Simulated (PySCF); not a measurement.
# BP86/aug-cc-pVDZ run of SiH4Se (SMILES [SiH3][SeH])

Aim: the vertical singlet–triplet gap of SiH4Se at BP86/aug-cc-pVDZ, from 2 runs. The job is set up through a Python script.

The results are computed with PySCF 2.14.0.

### 1 Starting point

The species is SiH4Se (6 atoms), meant as a singlet with charge 0. As SMILES, `[SiH3][SeH]`. Geometry: relaxed at PBE0-D4/def2-TZVP.

Bond lengths: Si1–Se2 2.279 Å, Si1–H3 1.484 Å, Si1–H4 1.483 Å, Si1–H5 1.484 Å, Se2–H6 1.469 Å. Angles: Si1–Se2–H6 93.0°, Se2–Si1–H3 111.5°, Se2–Si1–H4 104.9°, Se2–Si1–H5 111.4°, H3–Si1–H4 110.0°, H3–Si1–H5 109.1°, H4–Si1–H5 110.0°.

### 2 The energy at BP86/aug-cc-pVDZ

start.xyz reads:

```xyz
6

Si    -0.244700    -0.234500    -0.474600
Se     0.898700    -0.252100     1.496900
H     -1.605500     0.334200    -0.308700
H     -0.336900    -1.659600    -0.873400
H      0.479900     0.537800    -1.514300
H      0.850600     1.210300     1.627900
```

job.py reads:

```python
from pyscf import gto, dft

mol = gto.Mole()
mol.atom = 'start.xyz'
mol.spin = 0
mol.max_memory = 1860
mol.basis = 'aug-cc-pvdz'
mol.verbose = 3
mol.charge = 0
mol.build()

mf = dft.RKS(mol)
mf.xc = 'bp86'
mf.conv_tol = 1e-10
mf.grids.level = 6
mf.kernel()
if not mf.converged:
    mf = mf.newton().run(mf.mo_coeff, mf.mo_occ)

energy = mf.e_tot
print(f'total energy: {energy:.8f} hartree')
```

On the command line:

```sh
$ OMP_NUM_THREADS=1 python job.py
```

Log:

```text
converged SCF energy = -2693.7354348792
total energy: -2693.73543488 hartree
```

It took 23 s on 1 thread of Arm Neoverse V1, shared host; peak memory 0.51 GiB.

### 3 The triplet, same level

job.py reads:

```python
from pyscf import gto, dft

mol = gto.M(
    atom=[
    ('Si', (-0.244700, -0.234500, -0.474600)),
    ('Se', (0.898700, -0.252100, 1.496900)),
    ('H', (-1.605500, 0.334200, -0.308700)),
    ('H', (-0.336900, -1.659600, -0.873400)),
    ('H', (0.479900, 0.537800, -1.514300)),
    ('H', (0.850600, 1.210300, 1.627900)),
],
    basis='aug-cc-pvdz',
    max_memory=1860,
    verbose=3,
    spin=2,
)

mf = dft.UKS(mol, xc='bp86')
mf.conv_tol = 1e-10
mf.grids.level = 6
mf.kernel()
if not mf.converged:
    mf = mf.newton().run(mf.mo_coeff, mf.mo_occ)

etot = mf.e_tot
print('Final energy', etot)
```

On the command line:

```sh
$ OMP_NUM_THREADS=1 python job.py
```

Log:

```text
WARN: HOMO -0.0677477083948255 >= LUMO -0.271638085645611

WARN: HOMO -0.100901965715565 >= LUMO -0.255875212572802

WARN: HOMO -0.0677404735300593 >= LUMO -0.24647348272794

WARN: HOMO -0.0732702178301432 >= LUMO -0.257414762283045

WARN: HOMO -0.0717790883235212 >= LUMO -0.252852886440092

WARN: HOMO -0.0743818459238446 >= LUMO -0.25450548410188

WARN: HOMO -0.0747544410330319 >= LUMO -0.253360152741688

WARN: HOMO -0.0780777531783243 >= LUMO -0.256804358423154

WARN: HOMO -0.0785664713629599 >= LUMO -0.257534995326587

WARN: HOMO -0.0789487466203755 >= LUMO -0.257848070568443

WARN: HOMO -0.0789067089690525 >= LUMO -0.257800971208788

WARN: HOMO -0.079944377655192 >= LUMO -0.2587991388383

WARN: HOMO -0.0804679726859276 >= LUMO -0.259154600001037

WARN: HOMO -0.0805850024887114 >= LUMO -0.25923014084976

WARN: HOMO -0.0807971919307888 >= LUMO -0.259436793204491

WARN: HOMO -0.080747838066167 >= LUMO -0.25938975006794

WARN: HOMO -0.0807570430388573 >= LUMO -0.259398385611082

WARN: HOMO -0.0807548412503876 >= LUMO -0.25939662033586

WARN: HOMO -0.0807574152226416 >= LUMO -0.259399138775163

WARN: HOMO -0.0807575439739534 >= LUMO -0.259398909623396

converged SCF energy = -2693.55796402977  <S^2> = 2.0026721  2S+1 = 3.0017809
Final energy -2693.5579640297747
```

It took 70 s on 1 thread of Arm Neoverse V1, shared host; peak memory 0.53 GiB.

### 4 Results

At BP86/aug-cc-pVDZ:

```
                                        quantity           value
                           singlet: total energy  -2693.73543 Eh
                          singlet: dipole moment          0.84 D
                            singlet: HOMO energy        -6.04 eV
                            singlet: LUMO energy        -1.19 eV
                          singlet: HOMO–LUMO gap         4.85 eV
                           triplet: total energy  -2693.55796 Eh
                          triplet: dipole moment          1.69 D
     triplet: HOMO energy (highest over α and β)        -2.20 eV
                                   triplet: ⟨S²⟩           2.003
vertical energy of the triplet above the singlet        4.829 eV
```

In words: At this shape the triplet lies 4.83 eV (466 kJ/mol) above the singlet. Mulliken charges (triplet) run from -0.71 on Si1 to +0.33 on H4; in a basis this large or diffuse they mean little.
